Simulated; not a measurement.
# 4 CH3CH2OH in a periodic box: molecular dynamics, part 3 of 3

Aim: see how the packed molecules move, order and perhaps react. The start is relaxed first. Runs: 20 steps of 0.75 fs under a Langevin thermostat at 1000 K; 20 steps of 0.75 fs under a Langevin thermostat at 1000 K. The molecules were packed at random to 0.717 g/cm³.

DFT r2SCAN+D3(BJ), plane waves, PAW, scalar-relativistic, no spin polarisation. The steps go on from the part before.

## (11) Snapshots as a file

Positions (Å) and forces (eV/Å):

```xyz
36
Lattice="7.529 0.000 0.000 0.000 7.529 0.000 0.000 0.000 7.529" Properties=species:S:1:pos:R:3:forces:R:3 pbc="T T T" time_fs=5.2 T=876 dE=0.4204
C     3.544    4.619    1.380   -0.568   -1.660    0.764
C     2.420    4.899    0.364    3.037   -1.901   -0.334
O     3.088    4.457   -0.922   -2.238    0.696    1.268
H     2.520    4.803   -1.653    0.293   -0.245    0.191
H     1.601    4.306    0.767   -0.508   -0.299   -1.016
H     2.120    5.917    0.280   -0.024    0.951   -0.031
H     3.337    5.135    2.316    0.282    0.029    0.068
H     3.621    3.482    1.630   -0.542    1.720   -0.479
H     4.537    4.787    1.002    0.293    0.794   -0.185
C    -0.406    6.349    3.686    1.069    2.596    0.019
C     0.627    6.695    4.746    2.216   -1.037    0.203
O     1.919    5.847    4.642   -3.473   -1.142   -0.608
H     2.642    6.414    4.725    1.592    1.696    0.050
H     0.997    7.699    4.682   -0.057    0.655   -0.408
H     0.365    6.550    5.797   -0.763   -0.183   -0.309
H    -1.128    7.179    3.704   -0.128   -0.406    0.256
H    -0.033    6.439    2.657    0.359   -0.487    0.367
H    -0.881    5.452    3.895   -0.925   -1.698    0.098
C     6.874    2.711    2.293   -0.664    1.343    0.192
C     7.926    2.678    3.324    0.437   -2.529    1.437
O     8.968    1.837    2.724   -1.782   -0.765    0.841
H     9.746    2.324    2.656    2.026    1.287   -0.085
H     8.332    3.613    3.738   -0.175   -0.311   -0.248
H     7.444    2.001    4.176    1.220    1.681   -1.095
H     5.994    3.173    2.810    0.166   -0.669   -1.069
H     7.176    3.244    1.382   -0.253    0.136    0.300
H     6.819    1.666    2.025   -0.993   -0.202   -0.218
C     4.141    0.337    5.719    1.258   -0.254   -2.637
C     4.070    1.520    6.598    1.263   -2.056    2.643
O     4.916    2.533    6.231    0.230    0.963   -0.414
H     4.535    3.382    6.530   -0.168   -0.362   -0.282
H     3.024    1.677    6.610   -1.190    1.412    0.527
H     4.385    1.071    7.629   -0.593    1.032   -0.899
H     3.620   -0.501    6.260    0.989    0.431   -1.042
H     3.698    0.645    4.740   -0.717   -0.510    0.493
H     5.184    0.209    5.264   -0.967   -0.709    1.640
36
Lattice="7.529 0.000 0.000 0.000 7.529 0.000 0.000 0.000 7.529" Properties=species:S:1:pos:R:3:forces:R:3 pbc="T T T" time_fs=9.8 T=684 dE=1.3509
C     3.551    4.581    1.372    1.147    3.640   -0.829
C     2.405    4.842    0.343    2.821    1.143    2.205
O     3.069    4.469   -0.838   -1.202   -0.357   -0.608
H     2.511    4.652   -1.611   -0.068    0.266   -0.246
H     1.517    4.366    0.722   -0.556   -0.966   -0.781
H     2.196    5.922    0.430    0.016   -0.064   -0.639
H     3.445    5.137    2.325   -0.015   -0.374   -0.543
H     3.705    3.591    1.549    0.056   -3.049    0.619
H     4.580    4.869    0.868   -2.014   -0.041    0.986
C    -0.380    6.337    3.742   -2.388   -0.295   -2.629
C     0.613    6.696    4.738    3.214    0.530    0.796
O     1.942    5.857    4.669   -1.434    1.583   -0.224
H     2.649    6.545    4.747   -0.865   -0.838   -0.191
H     0.942    7.748    4.649   -0.069   -0.507   -0.474
H     0.328    6.647    5.769   -0.633   -0.588    0.559
H    -1.104    7.201    3.537    0.392   -1.222    1.246
H    -0.015    6.392    2.700    0.765   -0.583    0.422
H    -0.936    5.332    3.829    0.794    1.697    0.234
C     6.822    2.691    2.332    1.677    0.818   -2.479
C     7.918    2.650    3.318    0.640   -1.488   -0.372
O     8.980    1.871    2.695    3.341    2.139   -0.374
H     9.854    2.452    2.526   -3.232   -1.775    0.698
H     8.270    3.567    3.748    0.121    0.426    0.225
H     7.514    1.950    4.014    0.138    0.004    1.613
H     5.903    3.050    2.722   -0.879    0.171    0.139
H     7.202    3.280    1.446   -0.934   -0.241    0.699
H     6.838    1.667    1.965   -0.894   -0.046   -0.097
C     4.117    0.301    5.705    0.376    2.259   -3.509
C     4.097    1.503    6.551   -3.557   -0.296    2.915
O     4.939    2.545    6.263   -1.134    2.511   -0.375
H     4.422    3.386    6.578    1.072   -1.714   -0.948
H     2.907    1.736    6.679    2.576    0.374   -0.038
H     4.426    1.102    7.520   -0.356    0.084    0.555
H     3.684   -0.510    6.274    0.523   -0.549   -0.537
H     3.675    0.588    4.667   -0.472   -0.850    1.483
H     5.121    0.387    5.319    1.036   -1.803    0.502
36
Lattice="7.529 0.000 0.000 0.000 7.529 0.000 0.000 0.000 7.529" Properties=species:S:1:pos:R:3:forces:R:3 pbc="T T T" time_fs=15.0 T=913 dE=0.9510
C     3.590    4.572    1.361   -0.087   -1.938    1.052
C     2.441    4.797    0.392   -1.317    2.276    3.095
O     3.048    4.477   -0.750   -0.072   -1.255   -4.184
H     2.470    4.547   -1.542    0.272    0.425    0.518
H     1.362    4.388    0.562    1.990    0.044   -0.064
H     2.340    5.916    0.536   -0.535   -0.501   -0.682
H     3.507    5.104    2.301   -0.182   -0.196    0.268
H     3.822    3.466    1.512   -0.324    1.210    0.025
H     4.452    4.954    0.828    0.242    0.180    0.068
C    -0.386    6.325    3.771    0.820   -0.288   -3.046
C     0.658    6.703    4.724    0.021   -0.963    2.807
O     1.929    5.872    4.684   -1.012    2.718    0.026
H     2.591    6.620    4.815   -0.905   -1.900   -0.270
H     0.884    7.735    4.617    0.770    0.819   -0.663
H     0.214    6.722    5.768    0.717   -0.669   -0.616
H    -1.052    7.124    3.508   -0.797    0.433    0.800
H     0.100    6.300    2.787    0.412   -0.265   -0.181
H    -0.878    5.370    3.776   -0.326   -0.330    0.908
C     6.780    2.677    2.345   -0.337   -0.866    0.293
C     7.911    2.598    3.315    0.585   -0.843   -0.353
O     9.023    1.947    2.652   -3.634   -2.829    0.674
H     9.747    2.449    2.506    3.134    2.944   -0.467
H     8.238    3.505    3.778    0.034    0.715    0.202
H     7.598    1.900    4.038   -0.101   -0.584    1.527
H     5.758    2.931    2.674    0.791    0.110    0.137
H     7.165    3.282    1.604   -0.037    1.844   -1.953
H     6.780    1.708    1.862   -0.425   -0.426   -0.002
C     4.101    0.287    5.604    2.087    1.791    2.594
C     4.067    1.488    6.548   -0.719   -0.118    1.690
O     4.946    2.579    6.299    1.702   -3.152   -1.942
H     4.379    3.240    6.534   -1.868    3.755    0.754
H     3.044    1.881    6.735    0.371   -0.221   -0.277
H     4.430    1.133    7.511   -0.333   -0.591    0.430
H     3.798   -0.559    6.211    0.071   -0.357   -0.468
H     3.596    0.508    4.736   -1.347    0.180   -2.174
H     5.164    0.347    5.412    0.340   -1.153   -0.524
```

On run 2: Against a set 1000 K the second half averages 778 K with a spread of 76 K (in equilibrium 36 atoms would scatter by about 136 K, over a far longer run); 32 meV/atom has gone into potential energy, and a thermostat that acts over some 50 fs has not made it up in 15 fs. Over the second half H atoms stand 0.3 Å (root mean square) from where they began, and the farthest move is 0.5 Å.

## (12) Results

This closing draws on all 3 parts.

| quantity | value |
| --- | --- |
| relaxation of the start | 7 moves, 0.621 eV lower |
| run 1: length | 20 steps of 0.75 fs |
| run 1: temperature, first and last step | 972 and 838 K |
| run 1: temperature, second half | mean 652 K, from 542 to 845 K |
| run 1: potential energy, second half | +67 meV/atom from this run's first step |
| run 1: mean square displacement, second half | H 0.056, O 0.014, C 0.012 Å² |
| run 2: length | 20 steps of 0.75 fs |
| run 2: temperature, first and last step | 972 and 913 K |
| run 2: temperature, second half | mean 778 K, from 651 to 913 K |
| run 2: potential energy, second half | +32 meV/atom from this run's first step |
| run 2: mean square displacement, second half | H 0.075, O 0.020, C 0.013 Å² |

**Reading.** Mean temperatures of the second halves: 652 K, 778 K. In the last run: over the second half H atoms stand 0.3 Å (root mean square) from where they began, and the farthest move is 0.5 Å. Averages from a run of 15 fs with 36 atoms are rough. The nuclei move classically, without zero-point motion, which matters most for hydrogen.

Wall time of the runs with 36 atoms in the input: r2SCAN-D3(BJ) relaxation, 5.3 min; r2SCAN-D3(BJ) dynamics run (2 runs), 12 min each. They ran on one thread of Arm Neoverse V2. Launch command: `dft run input.yaml --threads 1 --pin off --max-ram 3072MiB --backend cpu --events-out ev --progress --plain --runs-dir out`. This isn't a like-for-like benchmark. The hosts were shared, and the program was a development build.
